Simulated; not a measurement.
# Cd2Ge: one candidate structure, part 3 of 3

Where does Cd2Ge go from the start given, AlB2 type (P6/mmm, No. 191)?

DFT PBE, scalar-relativistic, plane waves, PAW. The steps go on from the part before.

## 5. The relaxation

Input file input.yaml:

```yaml
crystal:
  lattice:
    - [5.0753346328, 0.0, 0.0]
    - [-2.5376673164, 4.3953687247, 0.0]
    - [0.0, 0.0, 3.0185757994]
  atoms:
    - { symbol: Cd, position: [0.3333333333, 0.6666666667, 0.5] }
    - { symbol: Cd, position: [0.6666666667, 0.3333333333, 0.5] }
    - { symbol: Ge, position: [0.0, 0.0, 0.0] }
basis:
  ecutwfc: 420
kpoints:
  mp_grid: { grid: [12, 12, 16] }
hamiltonian:
  xc: pbe
scf:
  occupations: { method: gaussian, width: 0.1 }
output:
  forces: true
  stress: true
  eigenvalues: true
relax:
  adjacent_minimum: "off"
  f_tol: 0.01
  max_steps: 80
  cell: { stress_tol: 0.05 }
```

On the command line:

```
$ dft run input.yaml --threads 1 --pin off --max-ram 2560MiB --backend cpu --events-out ev --progress --plain --runs-dir out
```

Standard output:

```text
Warning: RAYON_NUM_THREADS=1 ignored (pool sized by the plan → 1); use --threads N
Engine: dft, aarch64-unknown-linux-gnu
Pseudopotentials: kind: paw
Pseudopotential: Cd, paw, valence charge 20, recommended cutoff 420 eV (normal), Cd.paw
Pseudopotential: Ge, paw, valence charge 14, recommended cutoff 420 eV (normal), Ge.paw
Functional definition: PBE
  parameter kappa = 0.804
  parameter beta = 0.06672455060314922
  exchange = pbe_x(kappa = kappa, mu = beta*pi^2/3)
  correlation = pbe_c(beta = beta)
Crystal: 3 atoms, lattice volume = 67.338 Å³
Basis set: ecut = 420 eV, 1289 PW (Γ), exchange–correlation on 72×72×48 points (8 copies of the dense FFT grid, shifted against one another)
Bands: 33, of which v1, the nominal top of the filled ones, is band 27 counted from 1 (26 counted from 0)
Symmetry: 24 space group operations
Space group: P6/mmm (ITA 191), of the structure as read, at distance tolerance 4.1e-5 Å
k-points: 171 of 2304
Non-local potential: Cd, projectors of the file, l = 0: 3, l = 1: 2, l = 2: 2, l = 3: 1
Non-local potential: Ge, projectors of the file, l = 0: 2, l = 1: 2, l = 2: 3, l = 3: 1
PAW form: soft (Blöchl's): semilocal exchange-correlation on the pseudo side does not see the compensation charge
PAW one-centre angular grid: Cd, 590 points (default); XC on 64 Gauss nodes
PAW one-centre angular grid: Ge, 590 points (default); XC on 64 Gauss nodes
Initial density: superposition of atomic densities (neutral atoms: chi_scale 0, normalization atom), corrected by the library's trained network
Initial wavefunctions: pseudopotential atomic-orbital guess
Functional: x = pbe(κ = 0.804, μ = 0.2195149727645171), c = pbe(β = 0.06672455060314922)
SCF iter   1: F=—  HF=-20803.275906 eV  |F-HF|=—  |Δ(HF+E_count)|=         —  Δρ=9.48e-4  dr2=4.37e-4  ethr=1.77e-3  ⟨swp⟩=5.8  Hψ=20601  notcnv=0  defer=4
preconditioner: auto → Kerker (q_TF=auto, 2.630 Å⁻¹)  [metal: Δε(μ)=0.015 eV  Ē_g=16.272 eV  σ=0.100 eV  W_gap=0.08  n_scr=26 (ndim 8)  ℏωp=27.9 eV  f_vac=0.000  D(μ)=0.87/eV (n_scr^D=6)]
SCF iter   2: F=—  HF=-20803.276525 eV  |F-HF|=—  |Δ(HF+E_count)|=   6.19e-4  Δρ=5.72e-4  dr2=1.84e-4  ethr=8.09e-7  ⟨swp⟩=3.1  Hψ=13575  notcnv=0  defer=4
SCF iter   3: F=—  HF=-20803.276611 eV  |F-HF|=—  |Δ(HF+E_count)|=   8.57e-5  Δρ=1.66e-4  dr2=1.86e-5  ethr=3.41e-7  ⟨swp⟩=2.0  Hψ=6024  notcnv=0  defer=4
SCF iter   4: F=—  HF=-20803.276605 eV  |F-HF|=—  |Δ(HF+E_count)|=   6.00e-6  Δρ=4.52e-5  dr2=8.80e-7  ethr=3.44e-8  ⟨swp⟩=2.0  Hψ=8692  notcnv=0  defer=4
SCF iter   5: F=—  HF=-20803.276605 eV  |F-HF|=—  |Δ(HF+E_count)|=   2.43e-7  Δρ=1.73e-5  dr2=1.61e-7  ethr=1.63e-9  ⟨swp⟩=2.0  Hψ=8694  notcnv=0  defer=4
SCF iter   6: F=-20803.276605 eV  HF=-20803.276605 eV  |F-HF|=4.83e-9  |Δ(HF+E_count)|=   6.29e-8  Δρ=5.76e-6  dr2=2.23e-8  ethr=1.85e-10  ⟨swp⟩=6.9  Hψ=21996  notcnv=0
SCF 1 converged in 6 iterations: F = -20803.276605 eV  dr2 = 2.23e-8
relax step   1: F+E_penalty+E_count = -20803.27660531 eV  Δ(F+E_penalty+E_count) = +0.000e0 eV  max|allowed force component| = 1.974e-16 eV/Å  Δτ_max = 0.0000 Å  P = +0.152 GPa  Ω = 67.338 Å³  (6 SCF iters, dr2 threshold 1.00e-7 eV, accepted)
Crystal: 3 atoms, lattice volume = 67.589 Å³
Basis set: ecut = 420 eV, 1301 PW (Γ), exchange–correlation on 72×72×48 points (8 copies of the dense FFT grid, shifted against one another)
Initial density: handed on by an earlier stage of this run
Initial wavefunctions: those handed on with the density
iter 1 solved again at ethr=1.64e-7 eV; its pass at ethr=3.10e-3 eV (dr2=8.87e-5 eV) is discarded
SCF iter   1: F=—  HF=-20803.278943 eV  |F-HF|=—  |Δ(HF+E_count)|=         —  Δρ=3.11e-4  dr2=8.56e-5  ethr=1.64e-7  ⟨swp⟩=2.1  Hψ=28533  notcnv=0
preconditioner: auto → Kerker (q_TF=auto, 2.628 Å⁻¹)  [metal: Δε(μ)=0.027 eV  Ē_g=16.262 eV  σ=0.100 eV  W_gap=0.15  n_scr=26 (ndim 8)  ℏωp=27.8 eV  f_vac=0.000  D(μ)=0.79/eV (n_scr^D=6)]
SCF iter   2: F=—  HF=-20803.278924 eV  |F-HF|=—  |Δ(HF+E_count)|=   1.94e-5  Δρ=2.19e-4  dr2=4.41e-5  ethr=1.59e-7  ⟨swp⟩=1.0  Hψ=5643  notcnv=0
SCF iter   3: F=—  HF=-20803.278918 eV  |F-HF|=—  |Δ(HF+E_count)|=   6.05e-6  Δρ=5.12e-5  dr2=2.16e-6  ethr=8.16e-8  ⟨swp⟩=2.5  Hψ=8900  notcnv=0
SCF iter   4: F=-20803.278917 eV  HF=-20803.278917 eV  |F-HF|=8.26e-8  |Δ(HF+E_count)|=   8.84e-7  Δρ=1.85e-5  dr2=2.38e-7  ethr=5.56e-10  ⟨swp⟩=2.7  Hψ=20210  notcnv=0
SCF 2 converged in 4 iterations: F = -20803.278917 eV  dr2 = 2.38e-7
relax step   2: F+E_penalty+E_count = -20803.27891675 eV  Δ(F+E_penalty+E_count) = -2.311e-3 eV  max|allowed force component| = 1.419e-16 eV/Å  Δτ_max = 0.0000 Å  P = -0.028 GPa  Ω = 67.589 Å³  energy of the carried Pulay correction = -7.648e-5 eV  (4 SCF iters, dr2 threshold 3.00e-7 eV, accepted)
Crystal: 3 atoms, lattice volume = 67.437 Å³
Basis set: ecut = 420 eV, 1337 PW (Γ), exchange–correlation on 72×72×48 points (8 copies of the dense FFT grid, shifted against one another)
iter 1 solved again at ethr=1.21e-6 eV; its pass at ethr=3.10e-3 eV (dr2=6.53e-4 eV) is discarded
SCF iter   1: F=—  HF=-20803.280675 eV  |F-HF|=—  |Δ(HF+E_count)|=         —  Δρ=7.13e-4  dr2=6.77e-4  ethr=1.21e-6  ⟨swp⟩=2.0  Hψ=28303  notcnv=0
preconditioner: auto → Kerker (q_TF=auto, 2.629 Å⁻¹)  [metal: Δε(μ)=0.035 eV  Ē_g=16.271 eV  σ=0.100 eV  W_gap=0.19  n_scr=26 (ndim 8)  ℏωp=27.9 eV  f_vac=0.000  D(μ)=0.68/eV (n_scr^D=0)]
SCF iter   2: F=—  HF=-20803.280595 eV  |F-HF|=—  |Δ(HF+E_count)|=   7.92e-5  Δρ=4.74e-4  dr2=3.04e-4  ethr=1.21e-6  ⟨swp⟩=1.0  Hψ=5643  notcnv=0
SCF iter   3: F=—  HF=-20803.280531 eV  |F-HF|=—  |Δ(HF+E_count)|=   6.42e-5  Δρ=1.41e-4  dr2=1.82e-5  ethr=5.62e-7  ⟨swp⟩=2.2  Hψ=6594  notcnv=0
SCF iter   4: F=—  HF=-20803.280507 eV  |F-HF|=—  |Δ(HF+E_count)|=   2.44e-5  Δρ=4.69e-5  dr2=2.54e-6  ethr=3.37e-8  ⟨swp⟩=2.0  Hψ=8884  notcnv=0
SCF iter   5: F=—  HF=-20803.280506 eV  |F-HF|=—  |Δ(HF+E_count)|=   7.76e-7  Δρ=2.17e-5  dr2=5.20e-7  ethr=4.71e-9  ⟨swp⟩=2.0  Hψ=8611  notcnv=0
SCF iter   6: F=-20803.280506 eV  HF=-20803.280506 eV  |F-HF|=1.03e-8  |Δ(HF+E_count)|=   1.14e-7  Δρ=7.04e-6  dr2=3.25e-8  ethr=5.56e-10  ⟨swp⟩=4.2  Hψ=18466  notcnv=0
SCF 3 converged in 6 iterations: F = -20803.280506 eV  dr2 = 3.25e-8
relax step   3: F+E_penalty+E_count = -20803.28050609 eV  Δ(F+E_penalty+E_count) = -1.589e-3 eV  max|allowed force component| = 1.110e-16 eV/Å  Δτ_max = 0.0000 Å  P = +0.170 GPa  Ω = 67.437 Å³  energy of the carried Pulay correction = -2.537e-5 eV  (6 SCF iters, dr2 threshold 3.00e-7 eV, accepted)
Crystal: 3 atoms, lattice volume = 67.678 Å³
iter 1 solved again at ethr=4.77e-8 eV; its pass at ethr=3.10e-3 eV (dr2=2.58e-5 eV) is discarded
SCF iter   1: F=—  HF=-20803.280585 eV  |F-HF|=—  |Δ(HF+E_count)|=         —  Δρ=1.62e-4  dr2=3.36e-5  ethr=4.77e-8  ⟨swp⟩=3.4  Hψ=27952  notcnv=0
preconditioner: auto → Kerker (q_TF=auto, 2.628 Å⁻¹)  [metal: Δε(μ)=0.011 eV  Ē_g=16.257 eV  σ=0.100 eV  W_gap=0.06  n_scr=26 (ndim 8)  ℏωp=27.8 eV  f_vac=0.000  D(μ)=0.69/eV (n_scr^D=0)]
SCF iter   2: F=—  HF=-20803.280567 eV  |F-HF|=—  |Δ(HF+E_count)|=   1.79e-5  Δρ=8.02e-5  dr2=1.10e-5  ethr=4.77e-8  ⟨swp⟩=2.1  Hψ=7917  notcnv=0
SCF iter   3: F=—  HF=-20803.280564 eV  |F-HF|=—  |Δ(HF+E_count)|=   2.86e-6  Δρ=2.58e-5  dr2=1.14e-6  ethr=2.04e-8  ⟨swp⟩=1.7  Hψ=5874  notcnv=0
SCF iter   4: F=-20803.280564 eV  HF=-20803.280564 eV  |F-HF|=4.39e-8  |Δ(HF+E_count)|=   2.27e-7  Δρ=7.97e-6  dr2=5.15e-8  ethr=1.91e-10  ⟨swp⟩=2.9  Hψ=20601  notcnv=0
SCF 4 converged in 4 iterations: F = -20803.280564 eV  dr2 = 5.15e-8
relax step   4: F+E_penalty+E_count = -20803.28056391 eV  Δ(F+E_penalty+E_count) = -5.782e-5 eV  max|allowed force component| = 7.401e-17 eV/Å  Δτ_max = 0.0000 Å  P = -0.028 GPa  Ω = 67.678 Å³  energy of the carried Pulay correction = -1.007e-4 eV  (4 SCF iters, dr2 threshold 1.03e-7 eV, accepted)
Initial wavefunctions: pseudopotential atomic-orbital guess (no wavefunctions were taken with the density)
iter 1 solved again at ethr=1.78e-8 eV; its pass at ethr=3.10e-3 eV (dr2=9.62e-6 eV) is discarded
SCF iter   1: F=—  HF=-20803.279823 eV  |F-HF|=—  |Δ(HF+E_count)|=         —  Δρ=4.54e-4  dr2=3.12e-6  ethr=1.78e-8  ⟨swp⟩=3.0  Hψ=34439  notcnv=0
preconditioner: auto → Kerker (q_TF=auto, 2.628 Å⁻¹)  [metal: Δε(μ)=0.014 eV  Ē_g=16.256 eV  σ=0.100 eV  W_gap=0.08  n_scr=26 (ndim 8)  ℏωp=27.8 eV  f_vac=0.000  D(μ)=0.69/eV (n_scr^D=0)]
SCF iter   2: F=—  HF=-20803.280443 eV  |F-HF|=—  |Δ(HF+E_count)|=   6.19e-4  Δρ=2.31e-4  dr2=8.13e-7  ethr=5.77e-9  ⟨swp⟩=1.4  Hψ=5708  notcnv=0
SCF iter   3: F=—  HF=-20803.280648 eV  |F-HF|=—  |Δ(HF+E_count)|=   2.05e-4  Δρ=4.21e-6  dr2=7.50e-9  ethr=1.51e-9  ⟨swp⟩=1.5  Hψ=5778  notcnv=0
SCF iter   4: F=—  HF=-20803.280648 eV  |F-HF|=—  |Δ(HF+E_count)|=   1.47e-8  Δρ=1.65e-6  dr2=2.95e-9  ethr=1.39e-11  ⟨swp⟩=2.0  Hψ=8871  notcnv=0
SCF iter   5: F=—  HF=-20803.280648 eV  |F-HF|=—  |Δ(HF+E_count)|=  4.22e-10  Δρ=7.22e-7  dr2=6.25e-10  ethr=5.47e-12  ⟨swp⟩=2.0  Hψ=8665  notcnv=0
SCF iter   6: F=-20803.280648 eV  HF=-20803.280648 eV  |F-HF|=0.00e0  |Δ(HF+E_count)|=  2.18e-11  Δρ=1.66e-7  dr2=1.94e-11  ethr=1.00e-12  ⟨swp⟩=3.9  Hψ=25416  notcnv=0
SCF 5 converged in 6 iterations: F = -20803.280648 eV  dr2 = 1.94e-11
relax step   5: F+E_penalty+E_count = -20803.28064773 eV  Δ(F+E_penalty+E_count) = -8.383e-5 eV  max|allowed force component| = 1.850e-17 eV/Å  Δτ_max = 0.0000 Å  P = -0.029 GPa  Ω = 67.678 Å³  stress off target by 2.99e-2 GPa  SCF on the basis re-selected at this cell (its energy is not comparable with the rows above)  (6 SCF iters)
basis re-selected at this cell: Δ(F+E_penalty+E_count) = -8.383e-5 eV, ΔP = -0.001 GPa vs the last step (what re-selecting the basis moved, of the pressure what is left beyond the Pulay correction that the steps carried, after the strain that the cell walked since its last selection, with what the two solves' SCF thresholds leave and, on support functions, any second-order correction that the steps lacked; it is no measure of the basis error at this ecutwfc). This SCF's stress stands 2.99e-2 GPa from its target on what of the cell is left free (relax.cell.stress_tol is 5.00e-2 GPa) and its largest allowed force component is 1.85e-17 eV/Å (relax.f_tol is 1.00e-2 eV/Å): within both
SCF converged after 6 iterations
Free energy (F): -20803.280648 eV
Harris-Foulkes:  -20803.280648 eV  (|F-HF|=0.00e0)
Internal energy: -20803.277191 eV  (E = F + TS)
E sigma→0 (E₀):  -20803.278919 eV
Entropy (-TS):   -0.003457 eV (-1.152 meV/atom)
Fermi energy:    12.112690 eV
--- Per-component energies (eV) ---
  E_band       = -981.969174
  E_kinetic    = 1118.257518
  E_local      = -8467.903276  (includes V_loc(G=0)·N_el)
  E_nonlocal   = 477.840667
  E_hartree    = 3889.045193
  E_xc         = -428.971525
  E_vxc        = -507.571353  (∫ρ·V_xc dr)
  E_paw        = -10179.106398  (= ΣΔE_a)
  E_vpaw       = -1380.683752  (= ΣTr[D̂ρ^β])
  E_aug_tail   = 0.000290  (compensation charges beyond the density's cutoff)
  E_ewald      = -7212.439660
  E_smearing   = -0.003457  (= −TS)
  E_closure    = -0.000000  (closes the sum)
  Σ components = -20803.280648   (vs F -20803.280648, Δ=0.00e0)
--- Forces (eV/Å), atoms counted from 1 ---
  atom   1  Cd    -0.00000000     0.00000000     0.00000000
  atom   2  Cd     0.00000000    -0.00000000    -0.00000000
  atom   3  Ge    -0.00000000    -0.00000000     0.00000000
  max |Σ_I F_I| component: 1.85e-17 eV/Å
--- Stress (GPa, compression-positive) ---
       -0.029867      -0.000000       0.000000
        0.000000      -0.029867       0.000000
        0.000000       0.000000      -0.026661
  P = ⅓ Tr σ = -0.0288 GPa (-0.288 kbar)
--- Band table (eV; the first three rows and the last of 171) ---
  k-point 0: bands = ["-90.7669", "-90.7624", "-51.8314", "-51.8314", "-51.8110", "-51.8055", "-51.7980", "-51.7980", "-12.7200", "-12.6892", "-12.6892", "-12.6738", "-12.6738", "1.7209", "2.6600", "3.0509", "3.1313", "3.1313", "3.2660", "3.2660", "3.4371", "3.4371", "3.7595", "3.7595", "8.3941", "11.0174", "11.0174", "12.5570", "12.5570", "12.8992", "16.7193", "21.1892", "23.3985"]
  k-point 1: bands = ["-90.7669", "-90.7624", "-51.8314", "-51.8314", "-51.8118", "-51.8063", "-51.7979", "-51.7979", "-12.7174", "-12.6891", "-12.6891", "-12.6747", "-12.6747", "1.7758", "2.6943", "3.0885", "3.1324", "3.1324", "3.2708", "3.2708", "3.4165", "3.4165", "3.7458", "3.7458", "8.4398", "11.0726", "11.0726", "12.6392", "12.6392", "12.9441", "16.0648", "21.8531", "22.9088"]
  k-point 2: bands = ["-90.7667", "-90.7623", "-51.8312", "-51.8312", "-51.8143", "-51.8088", "-51.7977", "-51.7977", "-12.7101", "-12.6888", "-12.6888", "-12.6772", "-12.6772", "1.9357", "2.7969", "3.1344", "3.1344", "3.1967", "3.2843", "3.2843", "3.3596", "3.3596", "3.7072", "3.7072", "8.5745", "11.2362", "11.2362", "12.8807", "12.8807", "13.0813", "14.7515", "21.3178", "22.8769"]
  k-point 170: bands = ["-90.7635", "-90.7635", "-51.8325", "-51.8308", "-51.8308", "-51.8130", "-51.8130", "-51.7935", "-12.6969", "-12.6969", "-12.6865", "-12.6865", "-12.6525", "2.5405", "2.7499", "3.0785", "3.0785", "3.1296", "3.1296", "3.5059", "3.9192", "3.9192", "3.9848", "5.9125", "8.7542", "10.7277", "10.7277", "10.8543", "10.8543", "16.4259", "16.4259", "17.2167", "19.8106"]
--- Relaxed structure (4 steps of the walk, 4 accepted, 1 SCFs on fresh bases) ---
  F+E_penalty+E_count = -20803.28064773 eV   max|allowed force component| = 1.850e-17 eV/Å   (the final SCF, on the basis selected at the relaxed cell)
  cell:  # Å, volume = 67.6777 Å³
    - [5.035538888463236, -2.5627910423812146e-33, -3.363663243125343e-33]
    - [-2.517769444231618, 4.360904599153617, 1.3350437860480882e-33]
    - [-2.0005523177575236e-33, -6.192185745439955e-34, 3.0819325687820527]
  atoms:
    - { symbol: Cd, position: [0.3333333333333333, 0.6666666666666666, 0.49999999999999994] }
    - { symbol: Cd, position: [0.6666666666666665, 0.3333333333333333, 0.49999999999999994] }
    - { symbol: Ge, position: [-2.590936495400605e-34, -7.652805388133618e-35, -3.2944368572595385e-83] }
```

Wall time 98 s (1 thread of an Arm CPU, shared host); peak memory 0.55 GiB.

The steps of the relaxation:

```csv
step,energy from step 1 (eV/cell),largest force component (eV/Å),pressure (GPa),volume (Å³)
1,0.0000,0.0000,0.15,67.34
2,-0.0023,0.0000,-0.03,67.59
3,-0.0039,0.0000,0.17,67.44
4,-0.0040,0.0000,-0.03,67.68
5,-0.0040,0.0000,-0.03,67.68
```

Step 1 is the start. Step 5 repeats the geometry before it on a plane-wave basis chosen anew for that cell, so its energy need not be comparable with the rows above.

|  | before | after | change |
| --- | --- | --- | --- |
| a (Å) | 5.075 | 5.036 | -0.8 % |
| b (Å) | 5.075 | 5.036 | -0.8 % |
| c (Å) | 3.019 | 3.082 | +2.1 % |
| volume (Å³/atom) | 22.45 | 22.56 | +0.5 % |
| shortest distance (Å) | 2.930 | 2.907 | -0.8 % |
| space group (0.01 Å) | P6/mmm | P6/mmm | same |

The run keeps the 24 symmetry operations of the start, so it could not have lowered the symmetry.

## 6. Results

This closing draws on all 3 parts. Changes of volume or cell count from the first structure of part 1.

Formation energies count from the elements, computed with the same settings in runs not shown here.

| quantity | value |
| --- | --- |
| cell | a = 5.036 Å, b = 5.036 Å, c = 3.082 Å, α = 90.00°, β = 90.00°, γ = 120.00° |
| space group | P6/mmm (No. 191) |
| volume | 22.56 Å³/atom |
| gap on the mesh | none (metal) |
| formation energy from the elements | +0.202 eV/atom |

What this shows: The space group stayed P6/mmm, and from the first guess the volume went from 20.46 to 22.56 Å³/atom. The formation energy of +0.20 eV/atom is positive, so the elements lie lower than this structure; another structure of the compound can lie lower.
